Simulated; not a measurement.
# 6 H2O + 1 Li + 1 Cl in a periodic box: molecular dynamics, part 3 of 3

The plan is to see how the packed molecules move, order and perhaps react. The start is relaxed first. Runs: 300 steps of 0.5 fs under a Langevin thermostat at 350 K; 400 steps of 0.5 fs under a Langevin thermostat at 350 K. The molecules were packed at random to 1.014 g/cm³.

DFT PBEsol, plane waves, PAW, scalar-relativistic, no spin polarisation. The steps go on from the part before.

## 11. Frames from the trajectory

Positions (Å) and forces (eV/Å):

```xyz
20
Lattice="6.269 0.000 0.000 0.000 6.269 0.000 0.000 0.000 6.269" Properties=species:S:1:pos:R:3:forces:R:3 pbc="T T T" time_fs=40.0 T=359 dE=-0.4580
O     4.772    0.452    3.595    0.845    0.223   -1.676
H     5.329    0.378    2.761   -0.535    0.216    0.559
H     4.702   -0.469    3.852   -0.324   -0.713    0.948
O     1.509    4.627    3.065   -1.552   -1.296   -0.864
H     2.062    5.334    3.370    0.616    0.903    0.301
H     0.965    4.950    2.249    0.806    0.129    0.848
O     0.056    5.764    1.244   -1.772   -0.905    1.151
H     0.478    6.292    0.584    0.660    0.743   -1.216
H    -0.843    5.430    0.875    0.735    0.199   -0.229
O     3.286    1.782    1.272   -0.336    1.374    0.119
H     3.687    2.657    1.014   -0.366   -0.363    0.152
H     3.508    1.207    0.539    0.417   -0.900   -0.654
O     5.219    2.710    4.633   -0.137    0.444   -0.105
H     4.526    3.400    4.888    0.172   -0.489    0.176
H     4.881    1.861    4.222   -0.414   -0.011    0.092
O     1.267    2.078    5.434    1.939   -0.220    1.061
H     0.306    2.024    5.561   -0.550    0.075    0.789
H     1.837    2.121    6.298   -1.170   -0.042   -1.230
Li    0.619    3.228    4.085    0.798    0.530   -0.200
Cl    3.762    4.798   -0.197    0.167    0.104   -0.021
20
Lattice="6.269 0.000 0.000 0.000 6.269 0.000 0.000 0.000 6.269" Properties=species:S:1:pos:R:3:forces:R:3 pbc="T T T" time_fs=80.0 T=330 dE=-0.6993
O     4.672    0.366    3.526    0.019   -0.452    0.359
H     5.356   -0.244    3.168   -0.130    0.483   -0.128
H     4.479   -0.017    4.426   -0.183   -0.140   -0.218
O     1.585    4.603    3.154   -1.163   -0.724   -0.075
H     2.341    5.109    3.462    0.384    0.583   -0.041
H     1.062    5.083    2.438    0.606   -0.082    0.159
O     0.119    5.819    1.173    1.446    1.117    0.079
H     0.759    6.390    0.625   -1.353   -1.391    0.655
H    -0.640    5.432    0.657   -0.051    0.165   -0.482
O     3.165    1.724    1.042    1.722    0.030    1.502
H     3.333    2.673    1.247   -0.044   -0.118   -0.106
H     3.976    1.250    1.402   -1.160    0.246   -0.521
O     5.305    2.732    4.674    1.262   -0.243   -0.307
H     4.660    3.371    4.991   -1.039    0.900    0.631
H     4.875    1.992    4.216   -0.144   -0.642   -0.427
O     1.499    2.076    5.597   -0.218   -0.236   -0.047
H     0.703    1.880    6.123   -0.036    0.200   -0.165
H     2.294    1.881    6.211   -0.354   -0.070   -0.475
Li    0.782    3.289    4.401    0.336    0.184   -0.236
Cl    3.835    4.848   -0.178    0.098    0.191   -0.157
20
Lattice="6.269 0.000 0.000 0.000 6.269 0.000 0.000 0.000 6.269" Properties=species:S:1:pos:R:3:forces:R:3 pbc="T T T" time_fs=120.0 T=217 dE=-0.4992
O     4.449    0.262    3.437   -1.010    0.303    1.528
H     5.148   -0.003    2.854    0.999   -0.292   -0.823
H     4.537   -0.266    4.293   -0.243    0.088   -0.422
O     1.390    4.760    3.240   -1.583    0.085   -0.215
H     2.317    4.934    3.171    1.373    0.588   -0.191
H     0.895    5.268    2.511    0.594   -0.499   -0.125
O     0.231    5.806    1.033   -1.412   -0.101    2.480
H     0.838    5.923    0.322    0.675    0.061   -1.392
H    -0.712    5.478    0.770    0.953    0.285   -0.690
O     3.281    1.552    1.261   -0.114    2.145    0.671
H     3.369    2.456    1.720    0.013   -1.524   -0.867
H     3.022    0.973    1.998    0.270   -0.268    0.128
O     5.246    2.842    4.415    1.270   -0.195   -1.004
H     4.832    3.307    5.156   -0.968    0.428    0.714
H     4.899    1.939    4.259   -0.192   -0.148    0.012
O     1.471    2.014    5.587   -2.315    0.357   -0.302
H     0.657    1.941    6.165    0.700   -0.026   -0.866
H     2.160    1.953    6.252    1.524   -0.290    1.022
Li    0.859    3.460    4.340   -0.354   -0.729    0.412
Cl    4.007    4.961   -0.182   -0.181   -0.267   -0.069
20
Lattice="6.269 0.000 0.000 0.000 6.269 0.000 0.000 0.000 6.269" Properties=species:S:1:pos:R:3:forces:R:3 pbc="T T T" time_fs=160.0 T=245 dE=-0.5988
O     4.407    0.319    3.473    0.279    0.407   -0.406
H     5.313   -0.037    3.441    0.001   -0.069   -0.027
H     4.034   -0.121    4.262   -0.012   -0.176    0.473
O     1.129    4.850    3.255   -0.428   -1.007    0.723
H     1.544    5.597    3.707    0.018    0.446   -0.447
H     0.554    5.112    2.450    0.857    0.583    0.015
O     0.206    5.794    1.119   -0.847    0.265    0.359
H     0.963    5.688    0.518   -0.245   -0.155   -0.127
H    -0.714    5.517    0.710    1.216    0.097   -0.170
O     3.193    1.582    1.273   -0.958    0.586   -0.177
H     3.669    2.397    1.064    0.545    0.280    0.094
H     3.789    0.828    1.172    0.342   -0.379   -0.053
O     5.273    2.776    4.445   -0.735    1.235    0.594
H     4.641    3.483    4.862    0.796   -1.178   -0.653
H     4.794    2.090    3.919   -0.248   -0.169    0.263
O     1.495    1.902    5.549    1.587    0.529    0.091
H     0.714    1.593    5.998   -1.028   -0.365    0.483
H     2.231    1.822    6.289   -0.823   -0.191   -0.768
Li    0.753    3.366    4.364    0.238   -0.364    0.050
Cl    4.034    5.022   -0.148   -0.556   -0.376   -0.318
20
Lattice="6.269 0.000 0.000 0.000 6.269 0.000 0.000 0.000 6.269" Properties=species:S:1:pos:R:3:forces:R:3 pbc="T T T" time_fs=200.0 T=272 dE=-0.7853
O     4.352    0.368    3.682    0.046   -0.304   -0.223
H     5.164    0.013    3.251   -0.372   -0.038    0.404
H     4.142   -0.217    4.477    0.389    0.003   -0.178
O     1.187    4.832    3.498    0.733   -0.846    1.916
H     2.082    5.197    3.687   -0.544   -0.104   -0.249
H     0.916    5.077    2.611   -0.214    0.531   -1.393
O     0.290    5.766    1.215    1.149    0.924   -0.701
H     0.968    6.100    0.554   -0.797   -0.524    0.795
H    -0.524    5.626    0.689   -0.557   -0.389   -0.260
O     3.195    1.560    1.133    0.744    1.857    0.415
H     4.056    1.938    1.479   -1.293   -0.417   -0.482
H     3.321    0.620    1.114    0.443   -1.606    0.010
O     5.180    2.658    4.468   -0.956    1.721    1.196
H     4.572    3.328    5.013    1.001   -1.358   -1.041
H     4.734    1.790    4.240   -0.223   -0.044    0.032
O     1.531    1.853    5.403   -0.058   -0.180    1.403
H     0.784    1.865    6.050    0.200   -0.093   -0.534
H     2.310    1.809    6.069   -0.186    0.301   -0.579
Li    0.637    3.093    4.324    0.502    0.513   -0.363
Cl    3.876    4.899   -0.147   -0.007    0.051   -0.168
```

Reading of run 2. Against a set 350 K the second half averages 301 K with a spread of 65 K (in equilibrium 20 atoms would scatter by about 64 K, over a far longer run). Over the second half H atoms stand 0.5 Å (root mean square) from where they began, and the farthest move is 1.1 Å.

## 12. What came out

The summary covers parts 1 to 3.

| quantity | value |
| --- | --- |
| relaxation of the start | 13 moves, 6.479 eV lower |
| run 1: length | 300 steps of 0.5 fs |
| run 1: temperature, first and last step | 332 and 355 K |
| run 1: temperature, second half | mean 362 K, from 245 to 617 K |
| run 1: potential energy, second half | +45 meV/atom from this run's first step |
| run 1: mean square displacement, second half | H 0.180, Li 0.162, O 0.089, Cl 0.064 Å² |
| run 2: length | 400 steps of 0.5 fs |
| run 2: temperature, first and last step | 332 and 272 K |
| run 2: temperature, second half | mean 301 K, from 174 to 452 K |
| run 2: potential energy, second half | -34 meV/atom from this run's first step |
| run 2: mean square displacement, second half | H 0.271, O 0.145, Li 0.139, Cl 0.023 Å² |

What this shows: Mean temperatures of the second halves: 362 K, 301 K. In the last run: over the second half H atoms stand 0.5 Å (root mean square) from where they began, and the farthest move is 1.1 Å. A run of 200 fs with 20 atoms shows the motion but fixes no equilibrium value. The nuclei move classically, without zero-point motion, which matters most for hydrogen.

Wall-clock times with 20 atoms in the input: PBEsol relaxation, 20 s; PBEsol dynamics run (2 runs), 4.8 to 6.4 min each. They ran on one thread of Arm Neoverse V2. Launch command: `dft run input.yaml --threads 1 --pin off --max-ram 3072MiB --backend cpu --events-out ev --progress --plain --runs-dir out`. Each time covers all that its run computed. The hosts were shared, and the program was a development build.
